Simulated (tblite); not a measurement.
# CH3ClSSi (SMILES Cl[SiH]1CS1) at GFN1-xTB

Aim: the energy change on altering one bond length of CH3ClSSi at GFN1-xTB, from 2 runs. 

Program for the calculation: tblite 0.8.0.

32 further runs of the same task are left out: 32 set aside as unsound or not needed.

**1. The structure to begin with**

CH3ClSSi: 7 atoms, total charge 0, spin state singlet. SMILES: `Cl[SiH]1CS1`. Geometry: relaxed at GFN2-xTB.

Bond lengths: Cl1–Si2 1.999 Å, Si2–C3 1.869 Å, Si2–S4 2.129 Å, C3–S4 1.869 Å, Si2–H5 1.442 Å, C3–H6 1.081 Å, C3–H7 1.080 Å. Some angles: Cl1–Si2–C3 119.9°, Cl1–Si2–S4 119.5°, C3–Si2–S4 55.3°, Si2–C3–S4 69.4°, Si2–S4–C3 55.3°, Cl1–Si2–H5 114.9°, C3–Si2–H5 118.5°, S4–Si2–H5 115.9°, Si2–C3–H6 120.9°, Si2–C3–H7 121.2°.

**2. Energy and forces at GFN1-xTB**

Contents of script.py:

```python
import json
import numpy as np
from ase import Atoms
from ase.units import Bohr
from tblite.ase import TBLite
from ase.units import Hartree
from ase.units import Debye

molecule = Atoms(["Cl", "Si", "C", "S", "H", "H", "H"], positions=Bohr * np.array([
    [1.868505, -3.407781, -2.817053],
    [-0.042424, -1.696124, -0.044446],
    [-0.322387, 1.825305, -0.015307],
    [1.906998, 0.737277, 2.497897],
    [-2.064261, -3.171584, 1.035003],
    [0.616221, 2.963298, -1.428538],
    [-1.962670, 2.749627, 0.772444],
]))
start = molecule.get_positions()

molecule.calc = TBLite(
    method="GFN1-xTB",
    multiplicity=1,
    accuracy=0.1,
    spin_polarization=1.0,
)
print(f"E: {molecule.get_potential_energy() / Hartree:.6f} Eh")
print(f"Dipole: {np.linalg.norm(molecule.get_dipole_moment()) / Debye:.4f} D")
for a, q in zip(molecule, molecule.get_charges()):
    print(f"{a.symbol}{a.index + 1} {q:+.4f}")
print("Forces (eV/angstrom):")
for a, F in zip(molecule, molecule.get_forces()):
    print(f"{a.symbol:<2} {F[0]:11.6f} {F[1]:11.6f} {F[2]:11.6f}")
json.dump(dict(energy=molecule.get_potential_energy(), forces=molecule.get_forces().tolist(), dipole=molecule.get_dipole_moment().tolist(), charges=molecule.get_charges().tolist(),
               symbols=molecule.get_chemical_symbols(), start=start.tolist(), final=molecule.positions.tolist()), open("results.json", "w"))
```

Launch:

```console
$ python script.py
```

Log:

```text
------------------------------------------------------------
  cycle        total energy    energy error   density error
------------------------------------------------------------
      1     -13.56628984597  -1.3655887E+01   3.5002308E-01
      2     -13.59469652014  -2.8406674E-02   2.1309369E-01
      3     -13.58366984418   1.1026676E-02   8.8186125E-02
      4     -13.60241756037  -1.8747716E-02   1.0592921E-02
      5     -13.60272282036  -3.0525999E-04   3.4663502E-03
      6     -13.60272646578  -3.6454184E-06   1.1915426E-03
      7     -13.60272712180  -6.5602365E-07   1.7002510E-04
      8     -13.60272717454  -5.2734643E-08   2.8355990E-05
      9     -13.60272717607  -1.5316708E-09   1.0041338E-05
     10     -13.60272717637  -3.0175684E-10   1.8332520E-06
------------------------------------------------------------

 total:                                   0.009 sec
E: -13.602727 Eh
Dipole: 2.1715 D
Cl1 -0.0605
Si2 +0.2908
C3 -0.0862
S4 -0.1674
H5 -0.0386
H6 +0.0320
H7 +0.0299
Forces (eV/angstrom):
Cl   -0.105230   -0.119129   -0.007643
Si    0.778876    0.794952    0.972798
C    -0.711169   -0.394893   -0.757905
S     0.011146   -1.028186   -0.034571
H     0.077681   -0.030011   -0.176784
H     0.008343    0.354927   -0.060792
H    -0.059648    0.422340    0.064897
```

It took 0.21 s on 1 thread of Intel Xeon at 2.70GHz, shared host.

**3. The distorted shape at the same level**

Contents of job.py:

```python
import json
import numpy as np
from tblite.interface import Calculator

symbols = ["Cl", "Si", "C", "S", "H", "H", "H"]
numbers = np.array([17, 14, 6, 16, 1, 1, 1])
positions = np.array([  # bohr
    [3.180674, -4.147206, -3.447227],
    [1.269745, -2.435549, -0.674621],
    [0.989782, 1.085880, -0.645481],
    [3.219167, -0.002149, 1.867722],
    [-0.752092, -3.911009, 0.404828],
    [1.928390, 2.223873, -2.058713],
    [-1.962670, 2.749627, 0.772444],
])

calc = Calculator("GFN1-xTB", numbers, positions, charge=0, uhf=0)
calc.set("accuracy", 0.1)
calc.add("spin-polarization", 1.0)
res = calc.singlepoint()

print(f"Energy: {res.get('energy') * 27.211386:.8f} eV")
eps = np.atleast_2d(res.get("orbital-energies")) * 27.211386
occ = np.atleast_2d(res.get("orbital-occupations"))
filled = occ.sum(axis=0) if eps.shape[0] == 1 else occ[0]
homo = np.nonzero(filled > 0.5)[0].max()
print("  MO   occupation   energy/eV")
for i in range(max(0, homo - 4), min(eps.shape[1], homo + 5)):
    print(f"{i + 1:4d} {filled[i]:10.4f} {eps[0, i]:12.4f}")
mu = res.get("dipole") * 2.541746
print(f"Dipole moment: {np.linalg.norm(mu):.4f} D, components " + " ".join(f"{c:.4f}" for c in mu))
q = res.get("charges")
g = res.get("gradient")
print("atom     charge      dE/dx        dE/dy        dE/dz   (Eh/bohr)")
for i, s in enumerate(symbols):
    print(f"{s:<2}{i + 1:<3} {q[i]:9.4f} {g[i, 0]:12.7f} {g[i, 1]:12.7f} {g[i, 2]:12.7f}")
print(f"gradient norm {np.linalg.norm(g):.6f} Eh/bohr")
out = {k: np.asarray(res.get(k)).tolist() for k in ("energy", "gradient", "charges", "dipole", "orbital-energies", "orbital-occupations")}
out.update(symbols=symbols, positions=(positions * 0.529177210903).tolist())
json.dump(out, open("results.json", "w"))
```

Launch:

```console
$ python job.py
```

Log:

```text
------------------------------------------------------------
  cycle        total energy    energy error   density error
------------------------------------------------------------
      1     -13.45355669530  -1.3524969E+01   3.2401005E-01
      2     -13.47583867993  -2.2281985E-02   2.0858613E-01
      3     -13.46299462757   1.2844052E-02   9.4198354E-02
      4     -13.48593712669  -2.2942499E-02   9.8385989E-03
      5     -13.48604277833  -1.0565163E-04   4.6693160E-03
      6     -13.48614357301  -1.0079468E-04   1.9629194E-03
      7     -13.48614714963  -3.5766214E-06   8.6439867E-04
      8     -13.48614911517  -1.9655376E-06   3.4422816E-04
      9     -13.48614955571  -4.4053850E-07   7.7679857E-05
     10     -13.48614957977  -2.4061992E-08   5.3360679E-06
     11     -13.48614957971   5.3658411E-11   4.6143049E-06
     12     -13.48614957978  -6.7302608E-11   1.5102199E-06
------------------------------------------------------------

 total:                                   0.010 sec
Energy: -366.97682187 eV
  MO   occupation   energy/eV
   8     1.0000     -13.1669
   9     1.0000     -12.5177
  10     1.0000     -12.3004
  11     1.0000     -11.0630
  12     1.0000     -10.7700
  13     0.0000      -7.9407
  14     0.0000      -5.6155
  15     0.0000      -5.1089
  16     0.0000      -4.6566
Dipole moment: 2.0957 D, components -0.4793 -1.7576 -1.0358
atom     charge      dE/dx        dE/dy        dE/dz   (Eh/bohr)
Cl1     -0.0563    0.0021017    0.0021197    0.0001087
Si2      0.3000   -0.0038471   -0.0220515   -0.0177677
C 3     -0.0428    0.0448204   -0.0047689   -0.0164342
S 4     -0.1393    0.0062250    0.0099753    0.0073506
H 5     -0.0346   -0.0019802    0.0003151    0.0030794
H 6      0.0327    0.0084419   -0.0141634   -0.0050450
H 7     -0.0598   -0.0557617    0.0285736    0.0287083
gradient norm 0.091545 Eh/bohr
```

Run time: 0.16 s. Hardware: 1 thread of Intel Xeon at 2.70GHz, shared host.

**4. Outcome**

At GFN1-xTB:

| quantity | value |
| --- | --- |
| first shape: total energy | -13.60273 Eh |
| first shape: dipole moment | 2.17 D |
| first shape: largest force on an atom | 1.478 eV/Å |
| distorted shape: total energy | -13.48615 Eh |
| distorted shape: dipole moment | 2.10 D |
| distorted shape: HOMO energy | -10.77 eV |
| distorted shape: LUMO energy | -7.94 eV |
| distorted shape: HOMO–LUMO gap | 2.83 eV |
| distorted shape: largest force on an atom | 3.544 eV/Å |
| energy change with the C3–H7 bond stretched from 1.080 to 1.944 Å | 3.172 eV |

**Reading.** With the C3–H7 bond stretched from 1.080 to 1.944 Å the energy rises by 3.17 eV (73 kcal/mol). The first shape isn't relaxed at this level, so the change isn't measured from a minimum. The largest force (first shape) is 1.48 eV/Å: the shape isn't a stationary point for this species at this level. Mulliken charges (first shape) run from -0.17 on S4 to +0.29 on Si2.
